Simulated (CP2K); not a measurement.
# C2H4O2Si (SMILES C=C1O[SiH2]O1) at PM3

Aim: the vertical ionisation energy of C2H4O2Si at PM3, from 2 runs. 

The results are computed with CP2K 2026.2.

7 further runs of the same task are left out: 4 that didn't finish, 3 set aside as unsound or not needed.

## Step 1: Starting point

C2H4O2Si: 9 atoms, total charge 0, spin state singlet. SMILES: `C=C1O[SiH2]O1`. The coordinates come from a PBE0-D4/def2-TZVP relaxation.

Bond lengths: C1–C2 1.319 Å, C2–O3 1.381 Å, O3–Si4 1.676 Å, C2–O5 1.381 Å, Si4–O5 1.676 Å, C1–H6 1.079 Å, C1–H7 1.079 Å, Si4–H8 1.478 Å, Si4–H9 1.478 Å. Some angles: C1–C2–O3 128.1°, C1–C2–O5 128.1°, O3–C2–O5 103.9°, C2–O3–Si4 87.6°, O3–Si4–O5 80.9°, C2–O5–Si4 87.6°, C2–C1–H6 119.7°, C2–C1–H7 119.7°, O3–Si4–H8 115.3°, O3–Si4–H9 115.3°.

## Step 2: A single-point energy at PM3

Input file molecule.xyz:

```xyz
9

C      0.527300     1.358500    -1.129600
C      0.157300     0.383100    -0.322900
O     -0.585200     0.473600     0.838200
Si    -0.440000    -1.190500     0.978300
O      0.421700    -0.967300    -0.442100
H      0.243100     2.374800    -0.904500
H      1.111300     1.132600    -2.008400
H     -1.701100    -1.949600     0.840800
H      0.354100    -1.661500     2.132900
```

Input file molecule.inp:

```
&FORCE_EVAL
    METHOD QS
    &DFT
        &QS
            METHOD PM3
            EPS_DEFAULT 1.0E-10
            &SE
                &COULOMB
                    CUTOFF [angstrom] 50
                    RC_RANGE [angstrom] 0
                &END COULOMB
                &EXCHANGE
                    CUTOFF [angstrom] 50
                    RC_RANGE [angstrom] 0
                &END EXCHANGE
            &END SE
        &END QS
        &POISSON
            PERIODIC NONE
            POISSON_SOLVER ANALYTIC
        &END POISSON
        &SCF
            SCF_GUESS ATOMIC
            EPS_SCF 1.0E-07
            MAX_SCF 150
            ADDED_MOS 2
            &DIAGONALIZATION
                ALGORITHM STANDARD
            &END DIAGONALIZATION
            &MIXING
                METHOD DIRECT_P_MIXING
                ALPHA 0.4
            &END MIXING
        &END SCF
        &PRINT
            &MOMENTS
                PERIODIC F
                REFERENCE COM
                MAX_MOMENT 1
            &END MOMENTS
            &MO ON
                ENERGIES T
                OCCUPATION_NUMBERS T
                NDIGITS 6
                &EACH
                    QS_SCF 0
                &END EACH
                ADD_LAST NUMERIC
            &END MO
            &HIRSHFELD OFF
            &END HIRSHFELD
        &END PRINT
    &END DFT
    &SUBSYS
        &CELL
            ABC 14.8 16.3 16.1
            PERIODIC NONE
        &END CELL
        &TOPOLOGY
            COORD_FILE_NAME molecule.xyz
            COORD_FILE_FORMAT XYZ
            &CENTER_COORDINATES
            &END CENTER_COORDINATES
        &END TOPOLOGY
    &END SUBSYS
&END FORCE_EVAL

&GLOBAL
    PROJECT molecule
    RUN_TYPE ENERGY
    PRINT_LEVEL MEDIUM
&END GLOBAL
```

Launch:

```bash
$ OMP_NUM_THREADS=1 cp2k.psmp molecule.inp > molecule.out
```

Standard output:

```text
CP2K| version string:                                       CP2K version 2026.2
[...]
 GLOBAL| Method name                                                        CP2K
[...]
 GLOBAL| Run type                                                         ENERGY
[...]
                             - Atoms:                                          9
[...]
                             - Spherical basis functions:                     24
[...]
 Number of electrons:                                                         28
[...]
     1 P_Mix/Diag. 0.40E+00    0.0     0.70386340       -28.5951591769 -2.86E+01
[...]
    17 DIIS/Diag.  0.69E-07    0.0     0.00000007       -35.2320586540 -4.26E-13
  *** SCF run converged in    17 steps ***
  Core-core repulsion energy [eV]:                           1961.81375942494128
  Core Hamiltonian energy [eV]:                             -1534.81187147990454
  Two-electron integral energy [eV]:                        -2771.42992006938584
  Electronic energy [eV]:                                   -2920.52683151459769
  Total energy [eV]:                                         -958.71307208965641
  Atomic reference energy [eV]:                               954.94983273860635
  Heat of formation [kcal/mol]:                               -86.78236793352627
[...]
 SE_DIPOLE| Moment [Debye]          0.75206695       1.98102125      -1.63800021
 SE_DIPOLE| Derivative [a.u.]       0.00000000       0.00000000       0.00000000
 ENERGY| Total FORCE_EVAL ( QS ) energy [hartree]            -35.232058653961644
[...]
```

Wall time 0.24 s (1 thread of Arm Neoverse V2, shared host).

## Step 3: The doublet cation

molecule.xyz is that of step 2.

Input file gas.inp:

```
&GLOBAL
 PROJECT gas
 RUN_TYPE ENERGY
 PRINT_LEVEL MEDIUM
&END GLOBAL

&FORCE_EVAL
 METHOD QUICKSTEP
 &DFT
  CHARGE 1
  MULTIPLICITY 2
  UNRESTRICTED_KOHN_SHAM T
  &QS
   METHOD PM3
   EPS_DEFAULT 1.0E-10
   &SE
    &COULOMB
     CUTOFF [angstrom] 50
     RC_RANGE [angstrom] 0
    &END COULOMB
    &EXCHANGE
     CUTOFF [angstrom] 50
     RC_RANGE [angstrom] 0
    &END EXCHANGE
   &END SE
  &END QS
  &POISSON
   PERIODIC NONE
   POISSON_SOLVER ANALYTIC
  &END POISSON
  &SCF
   SCF_GUESS ATOMIC
   EPS_SCF 1.0E-07
   MAX_SCF 150
   ADDED_MOS 2
   &DIAGONALIZATION
    ALGORITHM STANDARD
   &END DIAGONALIZATION
   &MIXING
    METHOD DIRECT_P_MIXING
    ALPHA 0.4
   &END MIXING
  &END SCF
  &PRINT
   &MOMENTS
    PERIODIC F
    REFERENCE COM
    MAX_MOMENT 1
   &END MOMENTS
   &MO ON
    ENERGIES T
    OCCUPATION_NUMBERS T
    NDIGITS 6
    &EACH
     QS_SCF 0
    &END EACH
    ADD_LAST NUMERIC
   &END MO
   &HIRSHFELD OFF
   &END HIRSHFELD
  &END PRINT
 &END DFT
 &SUBSYS
  &CELL
   ABC 14.8 16.3 16.1
   PERIODIC NONE
  &END CELL
  &TOPOLOGY
   COORD_FILE_NAME molecule.xyz
   COORD_FILE_FORMAT XYZ
   &CENTER_COORDINATES
   &END CENTER_COORDINATES
  &END TOPOLOGY
 &END SUBSYS
&END FORCE_EVAL
```

Launch:

```bash
$ OMP_NUM_THREADS=1 cp2k.psmp -i gas.inp > gas.out 2>&1
```

Standard output:

```text
CP2K| version string:                                       CP2K version 2026.2
[...]
 GLOBAL| Method name                                                        CP2K
[...]
 GLOBAL| Run type                                                         ENERGY
[...]
                             - Atoms:                                          9
[...]
                             - Spherical basis functions:                     24
[...]
 Number of electrons:                                                         14
[...]
     1 P_Mix/Diag. 0.40E+00    0.0     0.34803572       -28.1155661938 -2.81E+01
[...]
    33 DIIS/Diag.  0.70E-07    0.0     0.00000008       -34.9329892869 -1.14E-13
  *** SCF run converged in    33 steps ***
  Core-core repulsion energy [eV]:                           1961.81375942494128
  Core Hamiltonian energy [eV]:                             -1498.96344214583087
  Two-electron integral energy [eV]:                        -2826.85059604347907
  Electronic energy [eV]:                                   -2912.38874016757063
  Total energy [eV]:                                         -950.57498074262924
  Atomic reference energy [eV]:                               954.94983273860635
  Heat of formation [kcal/mol]:                               100.88649170392672
[...]
 SE_DIPOLE| Moment [Debye]         -0.09190529      -0.24338434       0.20154072
 SE_DIPOLE| Derivative [a.u.]       0.00000000       0.00000000       0.00000000
 ENERGY| Total FORCE_EVAL ( QS ) energy [hartree]            -34.932989286893552
[...]
```

Wall time 0.28 s (1 thread of Arm Neoverse V2, shared host).

## Step 4: Outcome

At PM3:

```
                                          quantity           value
                    singlet C2H4O2Si: total energy    -35.23206 Eh
                   singlet C2H4O2Si: dipole moment          2.68 D
                     singlet C2H4O2Si: HOMO energy        -8.62 eV
                     singlet C2H4O2Si: LUMO energy         0.19 eV
                   singlet C2H4O2Si: HOMO–LUMO gap         8.82 eV
               singlet C2H4O2Si: heat of formation  -86.8 kcal/mol
                      doublet cation: total energy    -34.93299 Eh
doublet cation: HOMO energy (highest over α and β)       -15.19 eV
 doublet cation: LUMO energy (lowest over α and β)        -7.72 eV
                 doublet cation: heat of formation  100.9 kcal/mol
vertical ionisation energy (to the doublet cation)        8.138 eV
```

The vertical ionisation energy comes to 8.14 eV (188 kcal/mol).
